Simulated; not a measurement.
# Iron, beta-Sn type under PBEsol: from relaxation to bulk modulus

What does PBEsol give for iron in the beta-Sn type structure? We relax it, solve it on a dense k-mesh, then scale the cell to 7 volumes from 88 to 112 % of the relaxed one and try a fit of the equation of state. The start is antiferromagnetic (alternate layers). The k-meshes are 14×14×10 for the relaxation; 25×25×24 for the dense run; 17×17×17 for the volumes.

Program: an electronic-structure code. Level of theory: DFT PBEsol, plane waves (420 eV) with PAW, scalar-relativistic; the PAW data stem from PBE, with regenerated cores. These are calculated values, not measurements.

## (1) The starting structure

The structure is tetragonal, space group I4_1/amd (No. 141). The conventional cell has a = 4.491 Å, b = 4.491 Å, c = 2.452 Å, α = 90.00°, β = 90.00°, γ = 90.00°. Fe (site symmetry -4m2) has 6 Fe at 2.33 to 2.45 Å as nearest neighbours.

As a file:

```
Fe
1.0
    -2.24559    2.24559    1.22609
     2.24559   -2.24559    1.22609
     2.24559    2.24559   -1.22609
Fe
2
Direct
  0.00000 0.00000 0.00000
  0.75000 0.25000 0.50000
```

Starting moments (μB): +2.5, -2.5.

## (2) Relaxing cell and atoms

File input.yaml:

```yaml
crystal:
  lattice:
    - [-2.245591907, 2.245591907, 1.2260931812]
    - [2.245591907, -2.245591907, 1.2260931812]
    - [2.245591907, 2.245591907, -1.2260931812]
  atoms:
    - { symbol: Fe, position: [0.0, 0.0, 0.0], spin: 2.5 }
    - { symbol: Fe, position: [0.75, 0.25, 0.5], spin: -2.5 }
hamiltonian:
  xc: pbesol
  pseudopotentials:
    kind: paw
    paw:
      Fe: "pseudopotentials/Fe.paw"
basis:
  ecutwfc: 420
  fft_grid_basis: typed
kpoints:
  mp_grid: { grid: [14, 14, 10], shift: [0, 0, 0] }
magnetization:
  spin_polarized: true
scf:
  occupations: { method: fermi_dirac, width: 0.05 }
relax:
  max_steps: 60
  f_tol: 0.01
  cell: {}
```

Output:

```text
Warning: <dir> the record states the generating functional pbe (its physics header spells it `PBE`), which answers neither for hamiltonian.xc's functional nor for the pbesol family's — results may be inconsistent (PPs are generated against a specific XC)
Warning: crystal.symmetry: narrowed to the stabiliser of the k-point mesh — unitary ops 8 → 2; excluded 6 operations that carry a point of the 14×14×10 mesh (shift [0, 0, 0]) off the mesh (the run samples exactly the mesh kpoints.mp_grid names, as under crystal.symmetry.detect: false, and its converged state has the mesh's symmetry, not the crystal's; ε∞, the Born charges and the force constants of a linear response (`dielectric:` by the response, `phonons.method: dfpt`) are averaged over those of the crystal's operations that the state keeps within a tolerance, where `mesh_tensors`, `unaveraged_element` or `gamma_mean_max_change_ev_ang2` stands beside them; a row that `dielectric.field_direction` solves alone is averaged likewise, with nothing beside; a Γ-centred mesh of equal divisions is mapped onto itself by every operation and keeps the whole group, as does a half-shifted one under kpoints.further_shifts: images)
Warning: RAYON_NUM_THREADS=2 ignored (pool sized by the plan → 2); use --threads N
Engine: dft, aarch64-unknown-linux-gnu
Pseudopotentials: kind: paw
Pseudopotential: Fe, paw, valence charge 16, recommended cutoff 420 eV (normal), <dir>
Functional definition: PBEsol
  exchange = pbesol_x
  correlation = pbesol_c
Crystal: 2 atoms, lattice volume = 24.731 Å³
Basis set: ecut = 420 eV, 485 PW (Γ), exchange–correlation on 48×48×48 points (8 copies of the dense FFT grid, shifted against one another)
Bands: 23, of which v1, the nominal top of the filled ones, is band 16 counted from 1 (15 counted from 0)
Symmetry: 2 space group operations
k-points: 534 of 1960 (time reversal used)
Non-local potential: Fe, projectors of the file, l = 0: 3, l = 1: 2, l = 2: 3, l = 3: 1
PAW form: soft (Blöchl's): semilocal exchange-correlation on the pseudo side does not see the compensation charge
PAW frozen core: Fe, regenerated for the run's functional, and the local potential with it (the file was generated under x = pbe(κ = 0.804, μ = 0.2195149727645171), c = pbe(β = 0.06672455060314922))
PAW one-centre angular grid: Fe, 590 points (default); XC on 64 Gauss nodes
Initial density: superposition of atomic densities (chi_scale 0.1, normalization cell)
Starting moments: Σ|m| = 5 μB on 2 of 2 sites
Initial wavefunctions: pseudopotential atomic-orbital guess
Functional: x = pbesol(κ = 0.804, μ = 0.12345679012345678), c = pbesol(β = 0.046)
SCF iter   1: F=—  HF=-8896.008045 eV  |F-HF|=—  |Δ(HF+E_count)|=         —  Δρ=6.49e-2 (↑6.49e-2 ↓6.49e-2)  dr2=2.31e0  dr2_m=1.11e-1  M=-0.000 μB ∫|m|=4.622 μB  β_m=0.30  ethr=3.10e-3  ⟨swp⟩=5.0  Hψ=93724  notcnv=0  defer=38
Mixer restart at iter 1: flushing history
preconditioner: auto → none  [metal: Δε(μ)=0.002 eV  Ē_g=7.940 eV  σ=0.050 eV  W_gap=0.01  n_scr=8 (ndim 8)  ℏωp=29.9 eV  f_vac=0.000  D(μ)=2.76/eV (n_scr^D=44)  sad-step TF]
SCF iter   2: F=—  HF=-8895.246200 eV  |F-HF|=—  |Δ(HF+E_count)|=   7.62e-1  Δρ=2.60e-2 (↑2.60e-2 ↓2.60e-2)  dr2=2.67e-1  dr2_m=5.53e-2  M=0.000 μB ∫|m|=4.632 μB  β_m=0.38  ethr=3.10e-3  ⟨swp⟩=3.3  Hψ=47914  notcnv=0  defer=522
SCF iter   3: F=—  HF=-8895.712974 eV  |F-HF|=—  |Δ(HF+E_count)|=         —  Δρ=2.24e-2 (↑2.24e-2 ↓2.24e-2)  dr2=1.18e-2  dr2_m=1.05e-1  M=-0.000 μB ∫|m|=4.268 μB  β_m=0.38  ethr=8.33e-4  ⟨swp⟩=2.0  Hψ=30814  notcnv=0  defer=522
Mixer restart at iter 3: flushing history
SCF iter   4: F=—  HF=-8895.961096 eV  |F-HF|=—  |Δ(HF+E_count)|=   2.48e-1  Δρ=1.81e-2 (↑1.81e-2 ↓1.81e-2)  dr2=9.23e-3  dr2_m=6.97e-2  M=-0.000 μB ∫|m|=4.196 μB  β_m=0.60  ethr=3.69e-5  ⟨swp⟩=2.6  Hψ=47606  notcnv=0  defer=520
SCF iter   5: F=—  HF=-8896.233187 eV  |F-HF|=—  |Δ(HF+E_count)|=   2.72e-1  Δρ=9.06e-3 (↑9.06e-3 ↓9.05e-3)  dr2=8.25e-3  dr2_m=1.47e-2  M=0.000 μB ∫|m|=3.992 μB  β_m=0.73  ethr=2.88e-5  ⟨swp⟩=3.0  Hψ=56542  notcnv=0  defer=412
SCF iter   6: F=—  HF=-8896.239559 eV  |F-HF|=—  |Δ(HF+E_count)|=   6.37e-3  Δρ=6.98e-3 (↑6.98e-3 ↓6.97e-3)  dr2=2.87e-2  dr2_m=4.25e-4  M=-0.000 μB ∫|m|=3.983 μB  β_m=0.58  ethr=2.58e-5  ⟨swp⟩=2.4  Hψ=54090  notcnv=0  defer=392
SCF iter   7: F=—  HF=-8896.228335 eV  |F-HF|=—  |Δ(HF+E_count)|=   1.12e-2  Δρ=1.02e-3 (↑1.02e-3 ↓1.01e-3)  dr2=5.39e-4  dr2_m=6.34e-5  M=0.000 μB ∫|m|=3.949 μB  β_m=0.75  ethr=2.58e-5  ⟨swp⟩=2.3  Hψ=48346  notcnv=0  defer=392
SCF iter   8: F=—  HF=-8896.229526 eV  |F-HF|=—  |Δ(HF+E_count)|=   1.19e-3  Δρ=3.50e-4 (↑2.91e-4 ↓3.50e-4)  dr2=6.18e-5  dr2_m=3.36e-6  M=-0.000 μB ∫|m|=3.959 μB  β_m=0.69  ethr=1.69e-6  ⟨swp⟩=2.1  Hψ=35476  notcnv=0  defer=392
SCF iter   9: F=—  HF=-8896.229560 eV  |F-HF|=—  |Δ(HF+E_count)|=   3.43e-5  Δρ=4.54e-4 (↑4.54e-4 ↓4.08e-4)  dr2=1.67e-4  dr2_m=4.41e-7  M=0.001 μB ∫|m|=3.960 μB  β_m=0.69  ethr=1.93e-7  ⟨swp⟩=2.0  Hψ=38506  notcnv=0  defer=392
SCF iter  10: F=—  HF=-8896.229548 eV  |F-HF|=—  |Δ(HF+E_count)|=   1.24e-5  Δρ=3.99e-5 (↑3.67e-5 ↓3.99e-5)  dr2=1.06e-6  dr2_m=3.71e-8  M=-0.000 μB ∫|m|=3.960 μB  β_m=0.77  ethr=1.93e-7  ⟨swp⟩=2.2  Hψ=32944  notcnv=0  defer=392
SCF iter  11: F=—  HF=-8896.229548 eV  |F-HF|=—  |Δ(HF+E_count)|=   2.37e-7  Δρ=8.37e-6 (↑6.26e-6 ↓8.37e-6)  dr2=2.22e-8  dr2_m=5.46e-9  M=-0.000 μB ∫|m|=3.961 μB  β_m=0.85  ethr=3.31e-9  ⟨swp⟩=2.2  Hψ=32926  notcnv=0  defer=392
SCF iter  12: F=-8896.229548 eV  HF=-8896.229548 eV  |F-HF|=6.82e-10  |Δ(HF+E_count)|=   1.01e-8  Δρ=1.80e-6 (↑1.80e-6 ↓1.53e-6)  dr2=9.34e-10  dr2_m=3.08e-10  M=-0.000 μB ∫|m|=3.961 μB  ethr=6.93e-11  ⟨swp⟩=2.1  Hψ=79001  notcnv=0
SCF 1 converged in 12 iterations: F = -8896.229548 eV  dr2 = 9.34e-10
relax step   1: F+E_penalty+E_count = -8896.22954804 eV  Δ(F+E_penalty+E_count) = +0.000e0 eV  max|allowed force component| = 2.266e-3 eV/Å  Δτ_max = 0.0000 Å  P = -11.787 GPa  Ω = 24.731 Å³  (12 SCF iters, dr2 threshold 1.00e-7 eV, accepted)
[... from here on, the SCF cycles and remarks between the steps are left out ...]
relax step   2: F+E_penalty+E_count = -8896.29383800 eV  Δ(F+E_penalty+E_count) = -6.429e-2 eV  max|allowed force component| = 2.978e-3 eV/Å  Δτ_max = 0.0001 Å  P = -5.578 GPa  Ω = 23.703 Å³  energy of the carried Pulay correction = +5.601e-4 eV  (9 SCF iters, dr2 threshold 2.00e-7 eV, accepted)
relax step   3: F+E_penalty+E_count = -8896.30791135 eV  Δ(F+E_penalty+E_count) = -1.407e-2 eV  max|allowed force component| = 2.104e-3 eV/Å  Δτ_max = 0.0003 Å  P = +0.802 GPa  Ω = 22.845 Å³  energy of the carried Pulay correction = +1.040e-3 eV  (9 SCF iters, dr2 threshold 2.00e-7 eV, accepted)
relax step   4: F+E_penalty+E_count = -8896.30824178 eV  Δ(F+E_penalty+E_count) = -3.304e-4 eV  max|allowed force component| = 6.355e-3 eV/Å  Δτ_max = 0.0001 Å  P = -0.378 GPa  Ω = 22.959 Å³  energy of the carried Pulay correction = +9.696e-4 eV  (8 SCF iters, dr2 threshold 2.00e-7 eV, accepted)
relax step   5: F+E_penalty+E_count = -8896.30846225 eV  Δ(F+E_penalty+E_count) = -2.205e-4 eV  max|allowed force component| = 3.514e-3 eV/Å  Δτ_max = 0.0003 Å  P = -0.019 GPa  Ω = 22.925 Å³  energy of the carried Pulay correction = +9.908e-4 eV  (7 SCF iters, dr2 threshold 2.00e-7 eV, accepted)
relax step   6: F+E_penalty+E_count = -8896.31216042 eV  Δ(F+E_penalty+E_count) = -3.698e-3 eV  max|allowed force component| = 2.621e-3 eV/Å  Δτ_max = 0.0015 Å  P = +0.331 GPa  Ω = 22.880 Å³  energy of the carried Pulay correction = +1.018e-3 eV  (9 SCF iters, dr2 threshold 1.14e-7 eV, accepted)
relax step   7: F+E_penalty+E_count = -8896.37670440 eV  Δ(F+E_penalty+E_count) = -6.454e-2 eV  max|allowed force component| = 1.976e-2 eV/Å  Δτ_max = 0.0019 Å  P = +1.245 GPa  Ω = 22.636 Å³  energy of the carried Pulay correction = +1.165e-3 eV  (8 SCF iters, dr2 threshold 2.00e-7 eV, accepted)
relax step   8: F+E_penalty+E_count = -8896.50178279 eV  Δ(F+E_penalty+E_count) = -1.251e-1 eV  max|allowed force component| = 4.142e-2 eV/Å  Δτ_max = 0.0017 Å  P = +1.540 GPa  Ω = 22.245 Å³  energy of the carried Pulay correction = +1.396e-3 eV  (8 SCF iters, dr2 threshold 2.00e-7 eV, accepted)
relax step   9: F+E_penalty+E_count = -8896.68220712 eV  Δ(F+E_penalty+E_count) = -1.804e-1 eV  max|allowed force component| = 3.540e-3 eV/Å  Δτ_max = 0.0017 Å  P = +0.167 GPa  Ω = 21.865 Å³  energy of the carried Pulay correction = +1.610e-3 eV  (9 SCF iters, dr2 threshold 2.00e-7 eV, accepted)
relax step  10: F+E_penalty+E_count = -8896.89102689 eV  Δ(F+E_penalty+E_count) = -2.088e-1 eV  max|allowed force component| = 1.372e-2 eV/Å  Δτ_max = 0.0038 Å  P = +2.603 GPa  Ω = 21.080 Å³  energy of the carried Pulay correction = +2.093e-3 eV  (11 SCF iters, dr2 threshold 2.00e-7 eV, accepted)
relax step  11: F+E_penalty+E_count = -8897.06092935 eV  Δ(F+E_penalty+E_count) = -1.699e-1 eV  max|allowed force component| = 5.812e-2 eV/Å  Δτ_max = 0.0035 Å  P = +1.386 GPa  Ω = 20.463 Å³  energy of the carried Pulay correction = +2.483e-3 eV  (9 SCF iters, dr2 threshold 2.00e-7 eV, accepted)
relax step  12: F+E_penalty+E_count = -8897.11851822 eV  Δ(F+E_penalty+E_count) = -5.759e-2 eV  max|allowed force component| = 2.694e-2 eV/Å  Δτ_max = 0.0044 Å  P = -5.728 GPa  Ω = 20.299 Å³  energy of the carried Pulay correction = +2.584e-3 eV  (11 SCF iters, dr2 threshold 2.00e-7 eV, accepted)
relax step  13: F+E_penalty+E_count = -8897.10957051 eV  Δ(F+E_penalty+E_count) = +8.948e-3 eV  max|allowed force component| = 4.969e-2 eV/Å  Δτ_max = 0.0083 Å  P = +4.765 GPa  Ω = 19.436 Å³  energy of the carried Pulay correction = +3.117e-3 eV  (10 SCF iters, dr2 threshold 2.00e-7 eV, rejected (line search))
relax step  14: F+E_penalty+E_count = -8897.15585938 eV  Δ(F+E_penalty+E_count) = -3.734e-2 eV  max|allowed force component| = 3.013e-2 eV/Å  Δτ_max = 0.0061 Å  P = +2.687 GPa  Ω = 19.766 Å³  energy of the carried Pulay correction = +2.891e-3 eV  (16 SCF iters, accepted)
relax step  15: F+E_penalty+E_count = -8897.16155683 eV  Δ(F+E_penalty+E_count) = -5.697e-3 eV  max|allowed force component| = 4.181e-3 eV/Å  Δτ_max = 0.0024 Å  P = +0.376 GPa  Ω = 19.796 Å³  energy of the carried Pulay correction = +2.884e-3 eV  (8 SCF iters, dr2 threshold 2.00e-7 eV, accepted)
relax step  16: F+E_penalty+E_count = -8897.16482706 eV  Δ(F+E_penalty+E_count) = -3.270e-3 eV  max|allowed force component| = 3.934e-3 eV/Å  Δτ_max = 0.0013 Å  P = +0.069 GPa  Ω = 19.841 Å³  energy of the carried Pulay correction = +2.852e-3 eV  (9 SCF iters, dr2 threshold 2.00e-7 eV, accepted)
relax step  17: F+E_penalty+E_count = -8897.16483740 eV  Δ(F+E_penalty+E_count) = -1.034e-5 eV  max|allowed force component| = 2.586e-3 eV/Å  Δτ_max = 0.0002 Å  P = +0.004 GPa  Ω = 19.845 Å³  energy of the carried Pulay correction = +2.850e-3 eV  (8 SCF iters, dr2 threshold 8.25e-8 eV, accepted)
relax step  18: F+E_penalty+E_count = -8897.27686380 eV  Δ(F+E_penalty+E_count) = -1.120e-1 eV  max|allowed force component| = 1.902e-3 eV/Å  Δτ_max = 0.0000 Å  P = +6.975 GPa  Ω = 19.845 Å³  stress off target by 1.94e1 GPa  SCF on the basis re-selected at this cell (its energy is not comparable with the rows above)  (13 SCF iters)
relax step  19: F+E_penalty+E_count = -8897.31934574 eV  Δ(F+E_penalty+E_count) = -4.248e-2 eV  max|allowed force component| = 8.948e-4 eV/Å  Δτ_max = 0.0001 Å  P = +2.360 GPa  Ω = 20.182 Å³  energy of the carried Pulay correction = -2.276e-4 eV  (10 SCF iters, dr2 threshold 2.00e-7 eV, accepted)
relax step  20: F+E_penalty+E_count = -8897.32265229 eV  Δ(F+E_penalty+E_count) = -3.307e-3 eV  max|allowed force component| = 1.422e-2 eV/Å  Δτ_max = 0.0008 Å  P = -0.211 GPa  Ω = 20.460 Å³  energy of the carried Pulay correction = -4.067e-4 eV  (11 SCF iters, dr2 threshold 2.00e-7 eV, accepted)
relax step  21: F+E_penalty+E_count = -8897.32532362 eV  Δ(F+E_penalty+E_count) = -2.671e-3 eV  max|allowed force component| = 3.030e-3 eV/Å  Δτ_max = 0.0007 Å  P = -0.206 GPa  Ω = 20.415 Å³  energy of the carried Pulay correction = -3.908e-4 eV  (10 SCF iters, dr2 threshold 2.00e-7 eV, accepted)
relax step  22: F+E_penalty+E_count = -8897.32534965 eV  Δ(F+E_penalty+E_count) = -2.603e-5 eV  max|allowed force component| = 2.054e-4 eV/Å  Δτ_max = 0.0001 Å  P = +0.008 GPa  Ω = 20.399 Å³  energy of the carried Pulay correction = -3.771e-4 eV  (8 SCF iters, dr2 threshold 2.00e-7 eV, accepted)
relax step  23: F+E_penalty+E_count = -8897.32624364 eV  Δ(F+E_penalty+E_count) = -8.940e-4 eV  max|allowed force component| = 2.087e-4 eV/Å  Δτ_max = 0.0000 Å  P = +0.108 GPa  Ω = 20.399 Å³  stress off target by 2.75e-1 GPa  SCF on the basis re-selected at this cell (its energy is not comparable with the rows above)  (12 SCF iters)
relax step  24: F+E_penalty+E_count = -8897.32624819 eV  Δ(F+E_penalty+E_count) = -4.548e-6 eV  max|allowed force component| = 1.228e-6 eV/Å  Δτ_max = 0.0000 Å  P = +0.005 GPa  Ω = 20.409 Å³  energy of the carried Pulay correction = -7.055e-6 eV  (6 SCF iters, dr2 threshold 1.89e-7 eV, accepted)
relax step  25: F+E_penalty+E_count = -8897.32625480 eV  Δ(F+E_penalty+E_count) = -6.608e-6 eV  max|allowed force component| = 3.968e-5 eV/Å  Δτ_max = 0.0000 Å  P = +0.005 GPa  Ω = 20.409 Å³  stress off target by 1.45e-2 GPa  SCF on the basis re-selected at this cell (its energy is not comparable with the rows above)  (9 SCF iters)
basis re-selected at this cell: Δ(F+E_penalty+E_count) = -6.608e-6 eV, ΔP = -0.000 GPa vs the last step (what re-selecting the basis moved, of the pressure what is left beyond the Pulay correction that the steps carried, after the strain that the cell walked since its last selection, with what the two solves' SCF thresholds leave and, on support functions, any second-order correction that the steps lacked; it is no measure of the basis error at this ecutwfc). This SCF's stress stands 1.45e-2 GPa from its target on what of the cell is left free (relax.cell.stress_tol is 5.00e-2 GPa) and its largest allowed force component is 3.97e-5 eV/Å (relax.f_tol is 1.00e-2 eV/Å): within both. The SCF that opened basis_selection 3 on the relax_step rows held site moments apart from the step before it or from the last such SCF, and the relaxation stands in the state that it held: that need not be the state that the run set out in. Its row bears moments_apart
SCF converged after 9 iterations
Magnetization: 0.0000 μB (16.0000 up, 16.0000 down)
Absolute magnetization: 1.8758 μB (∫|ρ↑−ρ↓|, with the PAW one-centre terms)
Spin contamination: 0.6146 ħ² per cell (⟨S²⟩ above its minimum at these occupations)
Per-site moments (μB) at R_I (Å): [(0.9048777742560568, 0.9732850056587822), (-0.9048777477766126, 0.9732850056587822)]
Free energy (F): -8897.326255 eV
Harris-Foulkes:  -8897.326255 eV  (|F-HF|=0.00e0)
Internal energy: -8897.302658 eV  (E = F + TS)
E sigma→0 (E₀):  -8897.314456 eV
Entropy (-TS):   -0.023597 eV (-11.799 meV/atom)
Fermi energy:    20.923882 eV
--- Per-component energies (eV) ---
  E_band       = -353.818175
  E_kinetic    = 710.997697
  E_local      = -3868.695068  (includes V_loc(G=0)·N_el)
  E_nonlocal   = 431.592283
  E_hartree    = 1634.268622
  E_xc         = -237.517812
  E_vxc        = -307.246333  (∫ρ·V_xc dr)
  E_paw        = -2665.685659  (= ΣΔE_a)
  E_vpaw       = -589.005811  (= ΣTr[D̂ρ^β])
  E_aug_tail   = 0.001880  (compensation charges beyond the density's cutoff)
  E_ewald      = -4902.623004
  E_core_change = 0.358403  (= ΣΔE_core)
  E_smearing   = -0.023597  (= −TS)
  E_closure    = 0.000000  (closes the sum)
  Σ components = -8897.326255   (vs F -8897.326255, Δ=0.00e0)
--- Forces (eV/Å), atoms counted from 1 ---
  atom   1  Fe     0.00003968    -0.00003968     0.00000000
  atom   2  Fe    -0.00003968     0.00003968    -0.00000000
  max |Σ_I F_I| component: 1.55e-10 eV/Å
--- Stress (GPa, compression-positive) ---
        0.006070      -0.008459       0.002288
       -0.008459       0.006070       0.002288
        0.002288       0.002288       0.002636
  P = ⅓ Tr σ = 0.0049 GPa (0.049 kbar)
--- Relaxed structure (22 steps of the walk, 21 accepted, 3 SCFs on fresh bases) ---
  F+E_penalty+E_count = -8897.32625480 eV   max|allowed force component| = 3.968e-5 eV/Å   (the final SCF, on the basis selected at the relaxed cell)
  cell:  # Å, volume = 20.4093 Å³
    - [-2.8591618789668476, 2.8610491230718575, 1.1896402038709386]
    - [2.8610491230718575, -2.8591618789668476, 1.1896402038709386]
    - [1.4986455240631131, 1.4986455240631131, -1.1861837128360597]
  atoms:
    - { symbol: Fe, position: [7.07815488207447e-5, -7.07815488207447e-5, 0.0] }
    - { symbol: Fe, position: [0.7499292184511794, 0.2500707815488206, 0.5] }
```

Run time: 13 min. Hardware: 2 threads of Arm Neoverse V2, shared host; peak memory 0.85 GiB.

Relaxation path:

```tsv
step	energy change (meV/atom)	largest force (eV/Å)	pressure (GPa)	volume (Å³/atom)	accepted
1	0.00	0.0023	-11.79	12.366	yes
2	-32.14	0.0030	-5.58	11.852	yes
3	-39.18	0.0021	0.80	11.422	yes
4	-39.35	0.0064	-0.38	11.479	yes
5	-39.46	0.0035	-0.02	11.463	yes
6	-41.31	0.0026	0.33	11.440	yes
7	-73.58	0.0198	1.24	11.318	yes
8	-136.12	0.0414	1.54	11.123	yes
9	-226.33	0.0035	0.17	10.933	yes
10	-330.74	0.0137	2.60	10.540	yes
11	-415.69	0.0581	1.39	10.232	yes
12	-444.49	0.0269	-5.73	10.149	yes
13	-440.01	0.0497	4.76	9.718	no
14	-463.16	0.0301	2.69	9.883	yes
15	-466.00	0.0042	0.38	9.898	yes
16	-467.64	0.0039	0.07	9.921	yes
17	-467.64	0.0026	0.00	9.922	yes
18	-523.66	0.0019	6.97	9.922	yes
19	-544.90	0.0009	2.36	10.091	yes
20	-546.55	0.0142	-0.21	10.230	yes
21	-547.89	0.0030	-0.21	10.208	yes
22	-547.90	0.0002	0.01	10.199	yes
23	-548.35	0.0002	0.11	10.199	yes
24	-548.35	0.0000	0.01	10.205	yes
25	-548.35	0.0000	0.00	10.205	yes
```

Steps that repeat a cell are solved on a basis chosen anew, so their changes of energy are no gain of the relaxation.

The cell of the run, before and after:

|  | before | after | change |
| --- | --- | --- | --- |
| a (Å) | 3.404 | 4.216 | +23.8 % |
| b (Å) | 3.404 | 4.216 | +23.8 % |
| c (Å) | 3.404 | 2.429 | -28.7 % |
| α (°) | 97.45 | 97.90 | +0.5 % |
| β (°) | 97.45 | 97.90 | +0.5 % |
| γ (°) | 137.78 | 147.22 | +6.9 % |
| volume (Å³/atom) | 12.366 | 10.205 | -17.5 % |
| shortest distance (Å) | 2.328 | 2.359 | +1.4 % |
| space group (spins left aside) | I4_1/amd | C2/c | changed |

(Continued in part 2 of 3.)
